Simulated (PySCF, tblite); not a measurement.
# AlH4O4−: changes of charge, part 2 of 2

tblite 0.8.0 and PySCF 2.14.0. Atoms count from 0. The steps go on from the part before.

### Step 13. Single point (AlH₄O₄ radical, [OH][Al-]([OH])([OH])[OH+]): PBE0-D3(BJ)/ma-def2-SVP in tetrahydrofuran

Geometry: BP86-D3(BJ)/ma-def2-SVP.

The job: settings as JSON, then the geometry in Å.

```
{"job": {"kind": "sp", "xc": "PBE0", "basis": "ma-def2-SVP", "d3": "d3bj", "grid": 2, "solvent": "tetrahydrofuran"}, "charge": 0, "multiplicity": 2}
Al     0.035917     0.090890    -0.071232
O     -0.072947     0.087646     1.704921
H     -0.931592     0.065868     2.164605
O      1.763879     0.324258    -0.451003
H      2.384889     0.480935     0.285969
O     -0.913423     1.427102    -0.770039
H     -1.524888     1.237548    -1.506794
O     -0.559215    -1.402782    -0.839111
H     -0.172680    -2.268133    -0.611898
```

What it wrote:

```text
final grid: 78216 points
cycle   1  E = -545.1379712830  dE = -1.095e-03  |g| = 1.774e-02  |ddm| = 2.288e-01
cycle   2  E = -545.1377993294  dE =  1.720e-04  |g| = 2.770e-02  |ddm| = 3.486e-02
cycle   3  E = -545.1380608598  dE = -2.615e-04  |g| = 1.048e-02  |ddm| = 2.715e-02
cycle   4  E = -545.1381035549  dE = -4.270e-05  |g| = 1.828e-03  |ddm| = 9.363e-03
cycle   5  E = -545.1381051415  dE = -1.587e-06  |g| = 7.352e-04  |ddm| = 2.668e-03
cycle   6  E = -545.1381052751  dE = -1.336e-07  |g| = 7.014e-04  |ddm| = 9.934e-04
cycle   7  E = -545.1381054845  dE = -2.094e-07  |g| = 5.465e-04  |ddm| = 9.245e-04
cycle   8  E = -545.1381056553  dE = -1.708e-07  |g| = 3.754e-04  |ddm| = 8.263e-04
cycle   9  E = -545.1381057486  dE = -9.330e-08  |g| = 2.493e-04  |ddm| = 6.830e-04
cycle  10  E = -545.1381058204  dE = -7.178e-08  |g| = 7.773e-05  |ddm| = 1.007e-03
cycle  11  E = -545.1381058273  dE = -6.973e-09  |g| = 4.135e-05  |ddm| = 4.216e-04
converged SCF energy = -545.1381058273
```

It took 6.6 s on 1 thread of Arm Neoverse V1, shared host; peak memory 0.57 GiB.

### Step 14. Changes of charge: PBE0-D3(BJ)/ma-def2-SVP

This step combines the energies above: geometries from BP86-D3(BJ)/ma-def2-SVP, zero-point and thermal terms from GFN2-xTB.

The job: settings as JSON, then the geometry in Å.

```
{"job": {"kind": "rx", "dirs": [1], "deep": 3, "geom": {"xc": "BP86", "basis": "ma-def2-SVP", "d3": "d3bj", "grid": 1}, "level": {"xc": "PBE0", "basis": "ma-def2-SVP", "d3": "d3bj", "solvents": ["tetrahydrofuran"]}}, "charge": -1, "multiplicity": 1}
Al     0.001395    -0.001249    -0.002780
O     -0.052256     0.152640     1.793533
H     -0.842494     0.648205     2.068769
O      1.753791    -0.044652    -0.432025
H      2.284889     0.393188     0.254939
O     -0.989896     1.372511    -0.625944
H     -1.421508     1.132171    -1.463586
O     -0.703369    -1.487963    -0.742702
H     -0.008772    -2.150090    -0.899864
```

Output (the driver's rows laid out field by field):

```text
ionisation and electron attachment, PBE0-D3(BJ)/ma-def2-SVP // BP86-D3(BJ)/ma-def2-SVP

row 1
  change                  oxidation
  charge                  0
  multiplicity            2
  vertical_ev             5.1081
  vertical_s2             0.76
  formula                 AlH4O4
  smiles                  [OH][Al-]([OH])([OH])[OH+]
  kept                    yes
  pieces                  1
  point_group             C2
  adiabatic_electronic_ev 4.8118
  adiabatic_ev            4.7716
  free_energy_ev          4.7296
  s2                      0.76
  bonds_moved             0 1 1.804 1.779; 0 5 1.805 1.782; 0 7 1.804 1.782; 0 3 1.805 1.785
  spin_on                 3 O 0.342; 5 O 0.314; 7 O 0.235; 1 O 0.209
  charge_moved            3 O 0.227; 5 O 0.211; 7 O 0.164; 1 O 0.147
  vertical_back_ev        4.7062
  relaxation_parent_ev    0.1056
  relaxation_ion_ev       0.2963
  reorganisation_ev       0.4019
  solution                solvent tetrahydrofuran, absolute_potential_v 6.6904, solvation_parent_kj -236.73, solvation_ion_kj -47.54
```

It took 4.3 min on 1 thread of Arm Neoverse V1, shared host; peak memory 0.57 GiB.

Energy taken up on oxidation, or given off on reduction (eV; adiabatic with zero-point energy):

| change | product | vertical | adiabatic | free energy | reorganisation | ⟨S²⟩ |
| --- | --- | --- | --- | --- | --- | --- |
| oxidation (multiplicity 2) | [OH][Al-]([OH])([OH])[OH+] | 5.11 | 4.77 | 4.73 | 0.40 | 0.76 |

On oxidation to multiplicity 2 charge changes most on O3 (+0.23 e), O5 (+0.21 e), O7 (+0.16 e); the spin sits on O3 (0.34), O5 (0.31), O7 (0.23); the bond Al0–O1 goes from 1.804 to 1.779 Å; the absolute potential is 6.69 V in tetrahydrofuran.

### Step 15. Single point (AlH₄O₄−): PBE0-D3(BJ)/def2-SV(P)

Geometry: BP86-D3(BJ)/ma-def2-SVP.

The job: settings as JSON, then the geometry in Å.

```
{"job": {"kind": "sp", "xc": "PBE0", "basis": "def2-SV(P)", "d3": "d3bj", "grid": 2}, "charge": -1, "multiplicity": 1}
Al     0.001395    -0.001249    -0.002780
O     -0.052256     0.152640     1.793533
H     -0.842494     0.648205     2.068769
O      1.753791    -0.044652    -0.432025
H      2.284889     0.393188     0.254939
O     -0.989896     1.372511    -0.625944
H     -1.421508     1.132171    -1.463586
O     -0.703369    -1.487963    -0.742702
H     -0.008772    -2.150090    -0.899864
```

What it wrote:

```text
coarse grid: 8448 points
cycle   1  E = -544.7063956751  dE =  2.958e-01  |g| = 1.453e+00  |ddm| = 2.891e+00
cycle   2  E = -544.2986049852  dE =  4.078e-01  |g| = 2.054e+00  |ddm| = 2.663e+00
cycle   3  E = -545.1101083358  dE = -8.115e-01  |g| = 6.140e-02  |ddm| = 1.665e+00
cycle   4  E = -545.1108738377  dE = -7.655e-04  |g| = 1.449e-02  |ddm| = 7.795e-02
cycle   5  E = -545.1109191368  dE = -4.530e-05  |g| = 1.801e-03  |ddm| = 1.913e-02
cycle   6  E = -545.1109195557  dE = -4.189e-07  |g| = 9.889e-04  |ddm| = 2.126e-03
final grid: 78216 points
cycle   7  E = -545.2033562271  dE = -1.784e-05  |g| = 6.907e-03  |ddm| = 1.429e-02
cycle   8  E = -545.2033474270  dE =  8.800e-06  |g| = 9.810e-03  |ddm| = 1.145e-02
cycle   9  E = -545.2033651589  dE = -1.773e-05  |g| = 1.823e-04  |ddm| = 6.756e-03
cycle  10  E = -545.2033651605  dE = -1.519e-09  |g| = 1.791e-04  |ddm| = 2.842e-04
cycle  11  E = -545.2033651665  dE = -6.017e-09  |g| = 2.328e-05  |ddm| = 1.375e-04
converged SCF energy = -545.2033651665
```

Run time: 1.8 s. Hardware: 1 thread of Arm Neoverse V1, shared host; peak memory 0.43 GiB.

Energy -545.203365 Eh. This run belongs to a set with a faulty input, which the set's summary names.

### Step 16. Single point (AlH4O4 (quartet)): PBE0-D3(BJ)/def2-SV(P)

Geometry: BP86-D3(BJ)/ma-def2-SVP, that of another charge or spin state.

The job, as its differences from that of step 15:

```diff
@@ -1,2 +1,2 @@
-{"job": {"kind": "sp", "xc": "PBE0", "basis": "def2-SV(P)", "d3": "d3bj", "grid": 2}, "charge": -1, "multiplicity": 1}
+{"job": {"kind": "sp", "xc": "PBE0", "basis": "def2-SV(P)", "d3": "d3bj", "grid": 2}, "charge": 0, "multiplicity": 4}
 Al     0.001395    -0.001249    -0.002780
```

What it wrote:

```text
coarse grid: 8448 points
cycle   1  E = -544.5563242899  dE =  4.458e-01  |g| = 5.830e-01  |ddm| = 2.694e+00
cycle   2  E = -544.4929236055  dE =  6.340e-02  |g| = 7.333e-01  |ddm| = 1.264e+00
cycle   3  E = -544.6971451489  dE = -2.042e-01  |g| = 7.165e-02  |ddm| = 6.381e-01
cycle   4  E = -544.6786651246  dE =  1.848e-02  |g| = 2.068e-01  |ddm| = 2.771e-01
cycle   5  E = -544.7000069568  dE = -2.134e-02  |g| = 1.182e-02  |ddm| = 2.168e-01
cycle   6  E = -544.7001010895  dE = -9.413e-05  |g| = 1.111e-02  |ddm| = 3.621e-02
cycle   7  E = -544.7001007940  dE =  2.955e-07  |g| = 1.164e-02  |ddm| = 2.247e-02
cycle   8  E = -544.7001773242  dE = -7.653e-05  |g| = 1.681e-03  |ddm| = 1.374e-02
cycle   9  E = -544.7001828507  dE = -5.527e-06  |g| = 1.169e-03  |ddm| = 4.689e-03
final grid: 78216 points
cycle  10  E = -544.7923091680  dE = -2.232e-05  |g| = 4.572e-03  |ddm| = 1.823e-02
cycle  11  E = -544.7922463918  dE =  6.278e-05  |g| = 1.240e-02  |ddm| = 1.612e-02
cycle  12  E = -544.7922909294  dE = -4.454e-05  |g| = 7.774e-03  |ddm| = 1.883e-02
cycle  13  E = -544.7923203135  dE = -2.938e-05  |g| = 4.979e-04  |ddm| = 7.670e-03
cycle  14  E = -544.7923212343  dE = -9.208e-07  |g| = 4.753e-04  |ddm| = 2.354e-03
cycle  15  E = -544.7923218617  dE = -6.274e-07  |g| = 3.496e-04  |ddm| = 2.200e-03
cycle  16  E = -544.7923219065  dE = -4.484e-08  |g| = 9.078e-04  |ddm| = 1.975e-03
cycle  17  E = -544.7923223678  dE = -4.612e-07  |g| = 4.533e-04  |ddm| = 1.799e-03
cycle  18  E = -544.7923225092  dE = -1.414e-07  |g| = 3.478e-04  |ddm| = 1.850e-03
cycle  19  E = -544.7923225591  dE = -4.991e-08  |g| = 3.393e-04  |ddm| = 1.158e-03
cycle  20  E = -544.7923226897  dE = -1.306e-07  |g| = 2.532e-04  |ddm| = 3.088e-03
cycle  21  E = -544.7923227804  dE = -9.065e-08  |g| = 2.033e-04  |ddm| = 2.921e-03
cycle  22  E = -544.7923227765  dE =  3.893e-09  |g| = 2.314e-04  |ddm| = 3.003e-04
cycle  23  E = -544.7923229559  dE = -1.794e-07  |g| = 3.918e-05  |ddm| = 1.050e-02
cycle  24  E = -544.7923229556  dE =  2.709e-10  |g| = 4.080e-05  |ddm| = 1.626e-04
converged SCF energy = -544.7923229556
```

Run time: 6.2 s. Hardware: 1 thread of Arm Neoverse V1, shared host; peak memory 0.44 GiB.

Energy -544.792323 Eh. This run belongs to a set with a faulty input, which the set's summary names.

### Step 17. Single point (AlH4O4−): PBE0-D3(BJ)/def2-SV(P)

Geometry: BP86-D3(BJ)/ma-def2-SVP, that of another charge or spin state.

The job: settings as JSON, then the geometry in Å.

```
{"job": {"kind": "sp", "xc": "PBE0", "basis": "def2-SV(P)", "d3": "d3bj", "grid": 2}, "charge": -1, "multiplicity": 1}
Al     0.035917     0.090890    -0.071232
O     -0.072947     0.087646     1.704921
H     -0.931592     0.065868     2.164605
O      1.763879     0.324258    -0.451003
H      2.384889     0.480935     0.285969
O     -0.913423     1.427102    -0.770039
H     -1.524888     1.237548    -1.506794
O     -0.559215    -1.402782    -0.839111
H     -0.172680    -2.268133    -0.611898
```

What it wrote:

```text
coarse grid: 8448 points
cycle   1  E = -544.6895981110  dE =  3.349e-01  |g| = 1.471e+00  |ddm| = 2.900e+00
cycle   2  E = -544.2729621863  dE =  4.166e-01  |g| = 2.076e+00  |ddm| = 2.708e+00
cycle   3  E = -545.1045845097  dE = -8.316e-01  |g| = 6.736e-02  |ddm| = 1.703e+00
cycle   4  E = -545.1052541117  dE = -6.696e-04  |g| = 3.753e-02  |ddm| = 8.603e-02
cycle   5  E = -545.1054895943  dE = -2.355e-04  |g| = 1.340e-02  |ddm| = 3.512e-02
cycle   6  E = -545.1055235267  dE = -3.393e-05  |g| = 1.017e-03  |ddm| = 1.064e-02
cycle   7  E = -545.1055237385  dE = -2.119e-07  |g| = 1.368e-04  |ddm| = 1.257e-03
final grid: 78216 points
cycle   8  E = -545.1981741960  dE = -1.884e-05  |g| = 6.512e-03  |ddm| = 1.382e-02
cycle   9  E = -545.1981669052  dE =  7.291e-06  |g| = 9.108e-03  |ddm| = 1.054e-02
cycle  10  E = -545.1981821226  dE = -1.522e-05  |g| = 1.257e-04  |ddm| = 6.190e-03
cycle  11  E = -545.1981821262  dE = -3.525e-09  |g| = 8.416e-05  |ddm| = 2.501e-04
converged SCF energy = -545.1981821262
```

Wall time 1.6 s (1 thread of Arm Neoverse V1, shared host); peak memory 0.44 GiB.

Energy -545.198182 Eh. This run belongs to a set with a faulty input, which the set's summary names.

### Step 18. Single point (AlH₄O₄ (quartet)): PBE0-D3(BJ)/def2-SV(P)

Geometry: BP86-D3(BJ)/ma-def2-SVP, that of another charge or spin state.

The job, as its differences from that of step 17:

```diff
@@ -1,2 +1,2 @@
-{"job": {"kind": "sp", "xc": "PBE0", "basis": "def2-SV(P)", "d3": "d3bj", "grid": 2}, "charge": -1, "multiplicity": 1}
+{"job": {"kind": "sp", "xc": "PBE0", "basis": "def2-SV(P)", "d3": "d3bj", "grid": 2}, "charge": 0, "multiplicity": 4}
 Al     0.035917     0.090890    -0.071232
```

What it wrote:

```text
coarse grid: 8448 points
cycle   1  E = -544.5472425486  dE =  4.773e-01  |g| = 5.952e-01  |ddm| = 2.715e+00
cycle   2  E = -544.3915045369  dE =  1.557e-01  |g| = 8.427e-01  |ddm| = 1.545e+00
cycle   3  E = -544.6320735761  dE = -2.406e-01  |g| = 3.687e-01  |ddm| = 1.188e+00
cycle   4  E = -544.6780753242  dE = -4.600e-02  |g| = 2.121e-01  |ddm| = 5.655e-01
cycle   5  E = -544.6925762541  dE = -1.450e-02  |g| = 1.291e-01  |ddm| = 3.595e-01
cycle   6  E = -544.7011106132  dE = -8.534e-03  |g| = 1.073e-02  |ddm| = 1.404e-01
cycle   7  E = -544.7011882420  dE = -7.763e-05  |g| = 1.875e-02  |ddm| = 4.890e-02
cycle   8  E = -544.7013647325  dE = -1.765e-04  |g| = 6.053e-03  |ddm| = 2.440e-02
cycle   9  E = -544.7014496723  dE = -8.494e-05  |g| = 2.916e-03  |ddm| = 2.636e-02
cycle  10  E = -544.7014867555  dE = -3.708e-05  |g| = 1.906e-03  |ddm| = 1.933e-02
cycle  11  E = -544.7015065616  dE = -1.981e-05  |g| = 1.315e-03  |ddm| = 1.774e-02
cycle  12  E = -544.7015109697  dE = -4.408e-06  |g| = 1.268e-03  |ddm| = 6.513e-03
final grid: 78216 points
cycle  13  E = -544.7938673574  dE = -7.007e-06  |g| = 6.897e-03  |ddm| = 1.596e-02
cycle  14  E = -544.7933695341  dE =  4.978e-04  |g| = 3.291e-02  |ddm| = 3.912e-02
cycle  15  E = -544.7938876811  dE = -5.181e-04  |g| = 3.360e-03  |ddm| = 3.492e-02
cycle  16  E = -544.7938914539  dE = -3.773e-06  |g| = 1.890e-03  |ddm| = 4.364e-03
cycle  17  E = -544.7938929641  dE = -1.510e-06  |g| = 1.017e-03  |ddm| = 2.081e-03
cycle  18  E = -544.7938944366  dE = -1.472e-06  |g| = 8.418e-04  |ddm| = 3.876e-03
cycle  19  E = -544.7938954971  dE = -1.060e-06  |g| = 8.352e-04  |ddm| = 3.757e-03
cycle  20  E = -544.7938968251  dE = -1.328e-06  |g| = 7.607e-04  |ddm| = 6.657e-03
cycle  21  E = -544.7938974754  dE = -6.502e-07  |g| = 6.192e-04  |ddm| = 5.115e-03
cycle  22  E = -544.7938977651  dE = -2.897e-07  |g| = 5.500e-04  |ddm| = 3.456e-03
cycle  23  E = -544.7938982897  dE = -5.246e-07  |g| = 1.955e-04  |ddm| = 1.305e-02
cycle  24  E = -544.7938983077  dE = -1.799e-08  |g| = 2.456e-04  |ddm| = 3.454e-03
cycle  25  E = -544.7938984067  dE = -9.908e-08  |g| = 8.428e-05  |ddm| = 4.738e-03
cycle  26  E = -544.7938984227  dE = -1.599e-08  |g| = 2.742e-05  |ddm| = 2.600e-03
cycle  27  E = -544.7938984269  dE = -4.135e-09  |g| = 4.778e-05  |ddm| = 6.538e-04
converged SCF energy = -544.7938984269
```

Run time: 6.3 s. Hardware: 1 thread of Arm Neoverse V1, shared host; peak memory 0.44 GiB.

Energy -544.793898 Eh. This run belongs to a set with a faulty input, which the set's summary names.

### Step 19. Changes of charge: PBE0-D3(BJ)/def2-SV(P)

This step combines the energies above: geometries from BP86-D3(BJ)/ma-def2-SVP, zero-point and thermal terms from GFN2-xTB.

The job: settings as JSON, then the geometry in Å.

```
{"job": {"kind": "rx", "dirs": [1], "deep": 3, "geom": {"xc": "BP86", "basis": "ma-def2-SVP", "d3": "d3bj", "grid": 1}, "level": {"xc": "PBE0", "basis": "def2-SV(P)", "d3": "d3bj"}}, "charge": -1, "multiplicity": 1}
Al     0.001395    -0.001249    -0.002780
O     -0.052256     0.152640     1.793533
H     -0.842494     0.648205     2.068769
O      1.753791    -0.044652    -0.432025
H      2.284889     0.393188     0.254939
O     -0.989896     1.372511    -0.625944
H     -1.421508     1.132171    -1.463586
O     -0.703369    -1.487963    -0.742702
H     -0.008772    -2.150090    -0.899864
```

Output (the driver's rows laid out field by field):

```text
ionisation and electron attachment, PBE0-D3(BJ)/def2-SV(P) // BP86-D3(BJ)/ma-def2-SVP

row 1
  change                  oxidation
  charge                  0
  multiplicity            2
  vertical_ev             11.185
  vertical_s2             3.769
  formula                 AlH4O4
  smiles                  [OH][Al-]([OH])([OH])[OH+]
  kept                    yes
  pieces                  1
  point_group             C2
  adiabatic_electronic_ev 11.1422
  adiabatic_ev            11.102
  free_energy_ev          11.06
  s2                      3.767
  bonds_moved             0 1 1.804 1.779; 0 5 1.805 1.782; 0 7 1.804 1.782; 0 3 1.805 1.785
  spin_on                 1 O 0.669; 7 O 0.596; 5 O 0.574; 3 O 0.558
  charge_moved            1 O 0.314; 5 O 0.295; 3 O 0.286; 7 O 0.284
  vertical_back_ev        11.0011
  relaxation_parent_ev    0.141
  relaxation_ion_ev       0.0429
  reorganisation_ev       0.1839
```

It took 16 s on 1 thread of Arm Neoverse V1, shared host; peak memory 0.44 GiB.

Diagnosis: the input is at fault (one of the partners is given too high a spin), so its values are no properties of the molecule.

### Step 20. Summary of results

This closing draws on all 2 parts.

| quantity | value |
| --- | --- |
| strongest single infrared mode (GFN2-xTB) | 679 cm⁻¹, 300 km/mol |
| zero-point energy (GFN2-xTB) | 30.6 kcal/mol |
| point group | S4 |
| rotational constants (main isotopes) | 3.50, 3.47, 2.97 GHz |
| energy to remove an electron (PBE0-D3(BJ)/ma-def2-SVP) | vertical 5.11 eV, adiabatic 4.77 eV |
| runs | 0 failed, 1 ended on unsound input |

In words: No mode is imaginary among the 21: a minimum at this level. Unscaled tight-binding wavenumbers are off by several per cent, some by more. Its intensities can rank the bands wrongly. Relaxing lowered the energy by 0.219 eV in 7 steps; the close pair that moved most is Al0–O5, from 1.749 to 1.805 Å (BP86/ma-def2-SVP). At PBE0-D3(BJ)/ma-def2-SVP, relaxation with the zero-point term after oxidation moves the energy taken up from 5.11 eV (vertical) to 4.77 eV (adiabatic, with zero-point energy).
